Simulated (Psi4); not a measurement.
**SVWN5/def2-TZVPP run of GeF2 (SMILES [F][Ge][F])**

Aim: the vertical singlet–triplet gap of GeF2 at SVWN5/def2-TZVPP, from 2 runs. Input form: a Python script.

The results are computed with Psi4 1.11.

### 1 The system as given

GeF2: 3 atoms, total charge 0, spin state singlet. As SMILES, `[F][Ge][F]`. The coordinates come from a PBE0-D4/def2-TZVP relaxation.

Bond lengths: F1–Ge2 1.745 Å, Ge2–F3 1.745 Å. Angles: F1–Ge2–F3 97.2°.

### 2 The energy at SVWN5/def2-TZVPP

Contents of f2ge.xyz:

```xyz
3
F2Ge
F     -0.675900    -1.101800    -0.497500
Ge     0.637500    -0.295200     0.320200
F      0.027600     1.332100     0.164100
```

Contents of run.py:

```python
import psi4

psi4.set_memory('1600 MB')
psi4.set_num_threads(1)
psi4.core.set_output_file('run.log', False)

with open('f2ge.xyz') as f:
    atoms = ''.join(f.readlines()[2:])
m = psi4.geometry('0 1\n' + atoms + 'symmetry c1\nno_reorient\nno_com')

options = {'basis': 'def2-TZVPP', 'puream': True, 'e_convergence': 1e-09, 'd_convergence': 1e-08, 'scf_type': 'pk', 'dft_radial_points': 99, 'dft_spherical_points': 590}
psi4.set_options(options)

e = psi4.energy("scf", dft_functional={"name": "SVWN5", "x_functionals": {"LDA_X": {}}, "c_functionals": {"LDA_C_VWN": {}}}, molecule=m)
print('E =', round(e, 9))
for k, v in sorted(psi4.core.scalar_variables().items()):
    print(f'{k:45s} {v:18.10f}')
```

Launch:

```
python run.py
```

run.log:

```text
[...]
  Running in c1 symmetry.
[...]
  Nuclear repulsion =  191.062717603408316
[...]
  Multiplicity = 1
[...]
  Nalpha       = 25
  Nbeta        = 25
[...]
    Number of basis functions: 110
[...]
   @RKS iter   1: -2271.06665913895904   -2.00128e+00   2.76907e-02 ADIIS/DIIS
[...]
   @RKS iter  12: -2272.46382970250943   -8.64020e-12   1.00608e-09 DIIS
[...]
    Orbital Energies [Eh]
    ---------------------
    Doubly Occupied:
       1A   -396.387379     2A    -49.145067     3A    -43.818661
       4A    -43.816192     5A    -43.815371     6A    -24.082151
       7A    -24.082135     8A     -5.996146     9A     -4.234604
      10A     -4.228857    11A     -4.225687    12A     -1.168389
      13A     -1.164410    14A     -1.155898    15A     -1.153374
      16A     -1.149211    17A     -1.057103    18A     -1.027802
      19A     -0.509080    20A     -0.412730    21A     -0.385425
      22A     -0.382783    23A     -0.360445    24A     -0.345379
      25A     -0.290179
[...]
  @RKS Final Energy: -2272.46382970250943
   => Energetics <=
    Nuclear Repulsion Energy =            191.0627176034083163
    One-Electron Energy =               -3553.6434902425708060
    Two-Electron Energy =                1185.5983308298507382
    DFT Exchange-Correlation Energy =     -95.4813878931974358
    Empirical Dispersion Energy =           0.0000000000000000
    VV10 Nonlocal Energy =                  0.0000000000000000
    Total Energy =                      -2272.4638297025094289
[...]
 Multipole Moments:
 ------------------------------------------------------------------------------------
     Multipole            Electronic (a.u.)      Nuclear  (a.u.)        Total (a.u.)
 ------------------------------------------------------------------------------------
 L = 1.  Multiply by 2.5417464519 to convert [e a0] to [Debye]
 Dipole X            :        -26.7471406           27.5244279            0.7772874
 Dipole Y            :         13.6025084          -13.9342735           -0.3317651
 Dipole Z            :        -13.2990331           13.6925776            0.3935445
 Magnitude           :                                                    0.9322666
[...]
```

The script printed:

```text
Memory set to   1.490 GiB by Python driver.
  Threads set to 1 by Python driver.
E = -2272.463829703
CURRENT ENERGY                                  -2272.4638297025
CURRENT REFERENCE ENERGY                        -2272.4638297025
DD SOLVATION ENERGY                                 0.0000000000
DFT FUNCTIONAL TOTAL ENERGY                     -2272.4638297025
DFT TOTAL ENERGY                                -2272.4638297025
DFT VV10 ENERGY                                     0.0000000000
DFT XC ENERGY                                     -95.4813878932
GRID ELECTRONS ALPHA                               25.0000003857
GRID ELECTRONS BETA                                25.0000003857
GRID ELECTRONS TOTAL                               50.0000007715
NUCLEAR REPULSION ENERGY                          191.0627176034
ONE-ELECTRON ENERGY                             -3553.6434902426
PCM POLARIZATION ENERGY                             0.0000000000
PE ENERGY                                           0.0000000000
SCF ITERATION ENERGY                            -2272.4638297025
SCF ITERATIONS                                     12.0000000000
SCF TOTAL ENERGY                                -2272.4638297025
TWO-ELECTRON ENERGY                              1185.5983308299
XC GRID RADIAL POINTS                              99.0000000000
XC GRID SPHERICAL POINTS                          590.0000000000
XC GRID TOTAL POINTS                           167328.0000000000
```

Run time: 6.9 s. Hardware: 1 thread of AMD EPYC 9R45 (Zen 5), shared host; peak memory 0.54 GiB.

### 3 The triplet: energy and gradient at USVWN5/def2-TZVPP

Contents of job.py:

```python
import psi4

psi4.set_memory(1600000000)
psi4.set_num_threads(1)
psi4.core.set_output_file('psi4.out', False)

molecule = psi4.geometry("""
0 3
F
Ge 1 1.74478
F 2 1.744835 1 97.24431
symmetry c1
no_reorient
no_com
""")

psi4.set_options({
    'basis': 'def2-TZVPP',
    'reference': 'uks',
    'puream': True,
    'e_convergence': 1e-09,
    'd_convergence': 1e-08,
    'scf_type': 'pk',
    'dft_radial_points': 99,
    'dft_spherical_points': 590,
    'maxiter': 200,
})

e_tot = psi4.gradient("scf", dft_functional={"name": "SVWN5", "x_functionals": {"LDA_X": {}}, "c_functionals": {"LDA_C_VWN": {}}})
print('gradient / Eh bohr^-1')
print(e_tot.np.round(6))
```

Launch:

```
python job.py
```

psi4.out:

```text
[...]
  Running in c1 symmetry.
[...]
  Nuclear repulsion =  191.062725833726859
[...]
  Multiplicity = 3
[...]
  Nalpha       = 26
  Nbeta        = 24
[...]
    Number of basis functions: 110
[...]
   @UKS iter   1: -2270.73756448249924   -1.67219e+00   2.85276e-02 DIIS/ADIIS
[...]
   @UKS iter  13: -2272.32098116692032   -1.50067e-11   8.51738e-09 DIIS
[...]
   @S^2 Observed:                2.001131846E+00
[...]
    Orbital Energies [Eh]
    ---------------------
    Alpha Occupied:
       1A   -396.406684     2A    -49.163783     3A    -43.836002
       4A    -43.835598     5A    -43.835128     6A    -24.114883
       7A    -24.114871     8A     -6.016949     9A     -4.252552
      10A     -4.251722    11A     -4.248164    12A     -1.196243
      13A     -1.181942    14A     -1.176992    15A     -1.174103
      16A     -1.173442    17A     -1.084039    18A     -1.056889
      19A     -0.538190    20A     -0.447936    21A     -0.409347
      22A     -0.404395    23A     -0.380721    24A     -0.370157
      25A     -0.337111    26A     -0.157558
    Alpha Virtual:
[...]
  @UKS Final Energy: -2272.32098116692032
   => Energetics <=
    Nuclear Repulsion Energy =            191.0627258337268586
    One-Electron Energy =               -3552.5305002735653943
    Two-Electron Energy =                1184.5955942514465278
    DFT Exchange-Correlation Energy =     -95.4488009785280695
    Empirical Dispersion Energy =           0.0000000000000000
    VV10 Nonlocal Energy =                  0.0000000000000000
    Total Energy =                      -2272.3209811669203191
[...]
 Multipole Moments:
 ------------------------------------------------------------------------------------
     Multipole            Electronic (a.u.)      Nuclear  (a.u.)        Total (a.u.)
 ------------------------------------------------------------------------------------
 L = 1.  Multiply by 2.5417464519 to convert [e a0] to [Debye]
 Dipole X            :         -2.3430600            1.6758812           -0.6671788
 Dipole Y            :         -2.0639310            1.4762835           -0.5876475
 Dipole Z            :         -0.0000000            0.0000000           -0.0000000
 Magnitude           :                                                    0.8890766
[...]
  -Total Gradient:
     Atom            X                  Y                   Z
    ------   -----------------  -----------------  -----------------
       1        0.011042327392     0.001523525603    -0.000000000000
       2       -0.013887987029    -0.012209275818    -0.000000000000
       3        0.002928595519     0.010758644015    -0.000000000000
[...]
```

On the terminal:

```text
Memory set to   1.490 GiB by Python driver.
  Threads set to 1 by Python driver.
gradient / Eh bohr^-1
[[ 0.011042  0.001524 -0.      ]
 [-0.013888 -0.012209 -0.      ]
 [ 0.002929  0.010759 -0.      ]]
```

Run time: 18 s. Hardware: 1 thread of AMD EPYC 9R45 (Zen 5), shared host; peak memory 0.54 GiB.

### 4 Results

At SVWN5/def2-TZVPP:

| quantity | value |
| --- | --- |
| singlet: total energy | -2272.46383 Eh |
| singlet: dipole moment | 2.37 D |
| singlet: HOMO energy | -7.90 eV |
| singlet: LUMO energy | -3.62 eV |
| singlet: HOMO–LUMO gap | 4.28 eV |
| triplet: total energy | -2272.32098 Eh |
| triplet: dipole moment | 2.26 D |
| triplet: HOMO energy (highest over α and β) | -4.29 eV |
| triplet: ⟨S²⟩ | 2.001 |
| triplet: largest force on an atom | 0.951 eV/Å |
| vertical energy of the triplet above the singlet | 3.887 eV |

What this shows: At this shape the triplet lies 3.89 eV (90 kcal/mol) above the singlet.
